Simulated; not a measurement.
# Sc3SbP2: from a guess to a relaxed structure, part 4 of 4

Aim: relax a trial structure of Sc3SbP2 and see where it ends.

DFT PBE, scalar-relativistic, plane waves, PAW.

### 8 A look at that input

The run converged and reported no error, with warnings (symmetry narrowed by mesh). Its log warns: «crystal.symmetry: narrowed to the stabiliser of the k-point mesh — unitary ops 24 → 4; excluded 20 operations that carry a point of the 6×5×13 mesh (shift [0, 0 ...»

Look at the input: kpoints.mp_grid.grid is [6, 5, 13]. What could go wrong: uneven k-mesh. Here it did no harm, as the sound run's energy shows (within 1 meV an atom).

To undo it: set kpoints.mp_grid.grid to [6, 6, 12].

| run | ending | energy change | pressure (GPa) | gap (eV) | force (eV/Å) | cycles | time |
| --- | --- | --- | --- | --- | --- | --- | --- |
| step 6 | converged | 0 | 0.0 | 0.00 | 0.00 | - | 97 s |
| altered | converged | +0.2 meV/atom | 0.0 | 0.00 | 0.00 | - | 4.2 min |

Changing the k-point mesh moves the energy by +0.2 meV/atom, and the final volume goes from 189.94 to 190.50 Å³. Sampling errors of the energy have no fixed sign. The relaxations can also end on different shapes, since the mesh sets the symmetry kept. Cost: 4.2 min against 97 s.

### 9 Summary of results

What follows sums up all 4 parts. Changes of volume or cell count from the first structure of part 1.

| quantity | value |
| --- | --- |
| symmetry at the end (tolerance 0.05 Å) | space group P6/mmm (No. 191) |
| conventional cell | a = 8.487 Å, b = 8.487 Å, c = 3.045 Å, α = 90.00°, β = 90.00°, γ = 120.00° |
| volume | 31.66 Å³/atom |
| energy over the elements, black P | +0.21 eV/atom |
| gap on the mesh | none (metal) |

What this shows: The space group P6/mmm (No. 191) is kept, and the volume per atom grows by 36.3 % from the first guess. The formation energy is positive, so the separate elements lie lower. No finished test with a distortion of lower symmetry is shown, so the end may be a saddle point. Spin-orbit coupling is left out for Sb. Other magnetic orders were not searched.

Hardware used for the timed runs behind this: one thread of Intel Xeon at 2.7 GHz. The hosts were shared, and the program was a development build.
